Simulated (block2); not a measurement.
# CaCl (calcium monochloride) at DMRG/STO-6G

What is the energy change on altering one bond length of CaCl (calcium monochloride) at DMRG/STO-6G? 

Program for the calculation: block2 0.5.4.

3 further runs of the same task are left out: 1 that didn't finish, 2 set aside as unsound or not needed.

## (1) The structure to begin with

CaCl has 2 atoms, charge 0, and is taken as a doublet. As SMILES, `[Cl][Ca]`. Geometry: a GFN2-xTB relaxation, a rough one for these elements and not checked as a minimum.

Bond lengths: Cl1–Ca2 2.364 Å.

## (2) A single-point energy at DMRG/STO-6G

prepare.py

```python
import numpy as np
from pyscf import ao2mo, cc, dft, gto, lo, mcscf, mp, scf
from pyscf.tools import fcidump

mol = gto.M(atom="""
Cl     0.000000     0.000000     0.000000
Ca     0.000000     0.000000     2.364380
""", basis="sto-6g", charge=0, spin=1, verbose=4, max_memory=2000)
print("basis functions          = %d" % (mol.nao))
mf = scf.ROHF(mol)
mf.conv_tol = 1e-10
mf.max_cycle = 200
mf.kernel()
if not mf.converged:
    mf = mf.newton().run(mf.mo_coeff, mf.mo_occ)
print("reference energy         = %.10f" % (mf.e_tot))
# MP2, CCSD and CCSD(T) with the same frozen core
ref = scf.UHF(mol).run(mf.make_rdm1(), conv_tol=1e-10)
pt = mp.MP2(ref, frozen=10).run()
mycc = cc.CCSD(ref, frozen=10)
mycc.max_cycle = 150
mycc.kernel()
print(f"E(MP2)                   = {pt.e_tot:.10f}")
if mycc.converged:
    print("E(CCSD)                  = %.10f" % (mycc.e_tot))
    print("CCSD(T) total energy     = %.10f" % (mycc.e_tot + mycc.ccsd_t()))
# a few density functionals on the same geometry and basis
ks = dft.UKS(mol, xc="lda,vwn5").set(conv_tol=1e-9, verbose=3).run(mf.make_rdm1())
if ks.converged:
    print(f"E(SVWN5)                 = {ks.e_tot:.8f}")
ks = dft.UKS(mol, xc="wb97x").set(conv_tol=1e-9, verbose=3).run(mf.make_rdm1())
if ks.converged:
    print("E(wB97X)                 = %.8f" % (ks.e_tot))
ks = dft.UKS(mol, xc="tpss").set(conv_tol=1e-9, verbose=3).run(mf.make_rdm1())
if ks.converged:
    print("E(TPSS)                  = %.8f" % (ks.e_tot))
ks = dft.UKS(mol, xc="camb3lyp").set(conv_tol=1e-9, verbose=3).run(mf.make_rdm1())
if ks.converged:
    print(f"E(CAM-B3LYP)             = {ks.e_tot:.8f}")
# split localisation
mo = mf.mo_coeff.copy()
for a, b in ((10, 18), (19, 22)):
    if b - a > 1:
        mo[:, a:b] = lo.Boys(mol, mo[:, a:b]).kernel()
mf.mo_coeff = mo
# FCIDUMP for the DMRG program
cas = mcscf.CASCI(mf, 12, 17)
h1, ecore = cas.get_h1eff()
fcidump.from_integrals("FCIDUMP", h1, cas.get_h2eff(), 12, 17, nuc=ecore, ms=1)
# exact diagonalisation in the same space
ci = mcscf.CASCI(mf, 12, (9, 8))
ci.fix_spin_(ss=0.75)
ci.fcisolver.conv_tol = 1e-10
ci.fcisolver.max_cycle = 200
ci.kernel()
print("FCI energy               = %.10f" % (ci.e_tot))
```

dmrg.conf

```
sym c1
orbitals FCIDUMP
nelec 17
spin 1
irrep 1
occ 2 2 2 2 2 2 2 2 1 0 0 0
cbias 0.2
schedule
0 25 1E-07 1E-04
4 50 1E-07 1E-04
8 100 1E-07 1E-05
10 100 1E-08 0.0
end
maxiter 16
sweep_tol 1E-06
noreorder
mem 1g
num_thrds 1
prefix ./tmp
outputlevel 1
onepdm
```

Started as:

```console
$ python prepare.py && block2main dmrg.conf
```

What it wrote:

```text
$ python prepare.py

[INPUT] verbose = 4
[INPUT] num. atoms = 2
[INPUT] num. electrons = 37
[INPUT] charge = 0
[INPUT] spin (= nelec alpha-beta = 2S) = 1
[INPUT] symmetry False subgroup None
[INPUT] Mole.unit = angstrom
[INPUT] Symbol           X                Y                Z      unit          X                Y                Z       unit  Magmom
[INPUT]  1 Cl     0.000000000000   0.000000000000   0.000000000000 AA    0.000000000000   0.000000000000   0.000000000000 Bohr   0.0
[INPUT]  2 Ca     0.000000000000   0.000000000000   2.364380000000 AA    0.000000000000   0.000000000000   4.468030654399 Bohr   0.0

nuclear repulsion = 76.09616546951
number of shells = 12
number of NR pGTOs = 132
number of NR cGTOs = 22
basis = sto-6g
ecp = {}
CPU time:         1.42
basis functions          = 22

[... 37 lines left out ...]
converged SCF energy = -1132.60526707155
[... 53 lines left out ...]
converged SCF energy = -1132.6056259717  <S^2> = 0.75192154  2S+1 = 2.0019206
[... 36 lines left out ...]
UCCSD converged
[... 14 lines left out ...]
converged SCF energy = -1130.52304757905  <S^2> = 0.75129071  2S+1 = 2.0012903
[... 21 lines left out ...]
converged SCF energy = -1134.03987893237  <S^2> = 0.75170469  2S+1 = 2.001704
[... 57 lines left out ...]
WARN: Initial orbitals are close to convergence. Adding a small perturbation.
[... 25 lines left out ...]
CASCI converged
[... 37 lines left out ...]
integral sym error =            0
[... 58 lines left out ...]
DMRG Energy = -1132.621004760292408
[... 17 lines left out ...]
Expectation | Direction =  forward | BRA bond dimension =  100 | KET bond dimension =  100
Time elapsed =      0.148
NPDM Sorting | Nsites =    12 | Nmaxops =  2 | DotSite = 2 | SymbolFree = T | Compressed = T | LowMem = F | Mem = 1.12 KB
Ttotal =      0.000

DMRG OCC =   2.000 1.999 1.999 1.999 1.988 1.994 1.992 1.992 1.000 0.012 0.012 0.012
```

It took 40 s on 1 thread of Intel Xeon at 2.50GHz (Skylake/Cascade Lake), shared host; peak memory 0.21 GiB.

## (3) The distorted shape: the energy at DMRG/STO-6G

integrals.py

```python
from pyscf import ao2mo, cc, dft, gto, mcscf, mp, scf
from pyscf.tools import fcidump

mol = gto.M(atom="mol.xyz", basis="sto-6g", charge=0, spin=1, verbose=4, max_memory=2000)
print("basis functions          = %d" % (mol.nao))
mf = scf.ROHF(mol)
mf.conv_tol = 1e-10
mf.max_cycle = 200
mf.kernel()
if not mf.converged:
    mf = mf.newton().run(mf.mo_coeff, mf.mo_occ)
print(f"reference energy         = {mf.e_tot:.10f}")
# MP2, CCSD and CCSD(T) with the same frozen core
ref = scf.UHF(mol).run(mf.make_rdm1(), conv_tol=1e-10)
pt = mp.MP2(ref, frozen=10).run()
mycc = cc.CCSD(ref, frozen=10)
mycc.max_cycle = 150
mycc.kernel()
print("MP2 total energy         = %.10f" % (pt.e_tot))
if mycc.converged:
    print("E(CCSD)                  = %.10f" % (mycc.e_tot))
    print("E(CCSD(T))               = %.10f" % (mycc.e_tot + mycc.ccsd_t()))
# a few density functionals on the same geometry and basis
ks = dft.UKS(mol, xc="lda,vwn5").set(conv_tol=1e-9, verbose=3).run(mf.make_rdm1())
if ks.converged:
    print(f"E(SVWN5)                 = {ks.e_tot:.8f}")
ks = dft.UKS(mol, xc="wb97x").set(conv_tol=1e-9, verbose=3).run(mf.make_rdm1())
if ks.converged:
    print("E(wB97X)                 = %.8f" % (ks.e_tot))
ks = dft.UKS(mol, xc="tpss").set(conv_tol=1e-9, verbose=3).run(mf.make_rdm1())
if ks.converged:
    print("E(TPSS)                  = %.8f" % (ks.e_tot))
ks = dft.UKS(mol, xc="camb3lyp").set(conv_tol=1e-9, verbose=3).run(mf.make_rdm1())
if ks.converged:
    print("E(CAM-B3LYP)             = %.8f" % (ks.e_tot))
# natural orbitals of MP2 give a compact matrix product state
occ_no, mo = mcscf.addons.make_natural_orbitals(mp.MP2(mf.to_uhf(), frozen=10).run())
mf.mo_coeff = mo
# FCIDUMP for the DMRG program
cas = mcscf.CASCI(mf, 12, 17)
h1, ecore = cas.get_h1eff()
fcidump.from_integrals("FCIDUMP", h1, cas.get_h2eff(), 12, 17, nuc=ecore, ms=1)
# exact diagonalisation in the same space
ci = mcscf.CASCI(mf, 12, (9, 8))
ci.fix_spin_(ss=0.75)
ci.fcisolver.conv_tol = 1e-10
ci.fcisolver.max_cycle = 200
ci.kernel()
print("exact diagonalisation    = %.10f" % (ci.e_tot))
```

block.conf

```
sym c1
orbitals FCIDUMP
nelec 17
spin 1
irrep 1
occ 2 2 2 2 2 2 2 2 1 0 0 0
cbias 0.2
schedule
0 50 1E-08 1E-04
3 75 1E-08 1E-04
7 100 1E-08 1E-05
10 100 1E-09 0.0
end
maxiter 16
sweep_tol 1E-07
fiedler
mem 1g
num_thrds 1
prefix ./tmp
outputlevel 2
onepdm
```

Started as:

```console
$ python integrals.py && block2main block.conf
```

What it wrote:

```text
$ python integrals.py

[INPUT] verbose = 4
[INPUT] num. atoms = 2
[INPUT] num. electrons = 37
[INPUT] charge = 0
[INPUT] spin (= nelec alpha-beta = 2S) = 1
[INPUT] symmetry False subgroup None
[INPUT] Mole.unit = angstrom
[INPUT] Symbol           X                Y                Z      unit          X                Y                Z       unit  Magmom
[INPUT]  1 Cl     0.000000000000   0.000000000000  -1.182220000000 AA    0.000000000000   0.000000000000  -2.234072018983 Bohr   0.0
[INPUT]  2 Ca     0.000000000000   0.000000000000   2.364380000000 AA    0.000000000000   0.000000000000   4.468030654399 Bohr   0.0

nuclear repulsion = 50.7303478578921
number of shells = 12
number of NR pGTOs = 132
number of NR cGTOs = 22
basis = sto-6g
ecp = {}
CPU time:         1.54
basis functions          = 22

[... 186 lines left out ...]
WARN: HOMO -0.0240010565375227 >= LUMO -0.0240010565375212
[... 176 lines left out ...]
 <-- Site =    8-   9 .. Mmps =   22 Ndav =   1 E =  -1132.5702013261 Error = 0.00e+00 FLOPS = 1.82e+08 Tdav = 0.00 T = 0.03
[... 47 lines left out ...]
 <-- Site =    0-   1 .. Mmps =   18 Ndav =   1 E =  -1132.5723979732 Error = 3.21e-18 FLOPS = 4.16e+08 Tdav = 0.00 T = 0.02
[... 56 lines left out ...]
 --> Site =    7-   8 .. Mmps =   75 Ndav =   1 E =  -1132.5724150804 Error = 2.73e-08 FLOPS = 7.22e+08 Tdav = 0.01 T = 0.06
[... 56 lines left out ...]
 <-- Site =    6-   7 .. Mmps =   81 Ndav =   2 E =  -1132.5724521634 Error = 0.00e+00 FLOPS = 2.26e+09 Tdav = 0.03 T = 0.10
[... 73 lines left out ...]
 <-- Site =    5-   6 .. Nterms =           13 Error =  0.000000000093/ 0.000000000000 FLOPS = 1.87e+09 Tmult = 0.00 T = 0.02
 <-- Site =    4-   5 .. Nterms =           15 Error =  0.000000033119/ 0.000000000000 FLOPS = 2.32e+09 Tmult = 0.00 T = 0.02
 <-- Site =    3-   4 .. Nterms =           17 Error =  0.000000913065/ 0.000000000000 FLOPS = 1.58e+09 Tmult = 0.00 T = 0.03
 <-- Site =    2-   3 .. Nterms =           19 Error =  0.000000000000/ 0.000000000000 FLOPS = 1.55e+08 Tmult = 0.01 T = 0.06
 <-- Site =    1-   2 .. Nterms =           21 Error =  0.000000000000/ 0.000000000000 FLOPS = 2.94e+08 Tmult = 0.00 T = 0.03
 <-- Site =    0-   1 .. Nterms =           23 Error =  0.000000000000/ 0.000000000000 FLOPS = 4.95e+07 Tmult = 0.00 T = 0.03
[... 7 lines left out ...]
NPDM Sorting | Nsites =    12 | Nmaxops =  2 | DotSite = 2 | SymbolFree = T | Compressed = T | LowMem = F | Mem = 1.12 KB
 Site =     0 ..  T = 0.000
 Site =     1 ..  T = 0.000
 Site =     2 ..  T = 0.000
 Site =     3 ..  T = 0.000
 Site =     4 ..  T = 0.000
 Site =     5 ..  T = 0.000
 Site =     6 ..  T = 0.000
 Site =     7 ..  T = 0.000
 Site =     8 ..  T = 0.000
 Site =     9 ..  T = 0.000
 Site =    10 ..  T = 0.000
Ttotal =      0.001

DMRG OCC =   2.000 1.999 1.998 1.998 1.999 1.998 1.998 1.756 1.109 0.088 0.029 0.029
```

Wall time 58 s (1 thread of Intel Xeon at 2.50GHz (Skylake/Cascade Lake), shared host); peak memory 0.2 GiB.

## (4) What came out

Level: DMRG/STO-6G, 10 core orbitals frozen.

```
                                                           quantity           value
                                   run 1, DMRG/STO-6G: total energy  -1132.62100 Eh
                                      distorted shape: total energy  -1132.57245 Eh
energy change with the Cl1–Ca2 bond stretched from 2.364 to 3.547 Å        1.321 eV
```

**Reading.** With the Cl1–Ca2 bond stretched from 2.364 to 3.547 Å the energy rises by 1.32 eV (30 kcal/mol). The first shape isn't relaxed at this level, so the change isn't measured from a minimum. The minimal basis adds a large error of its own.
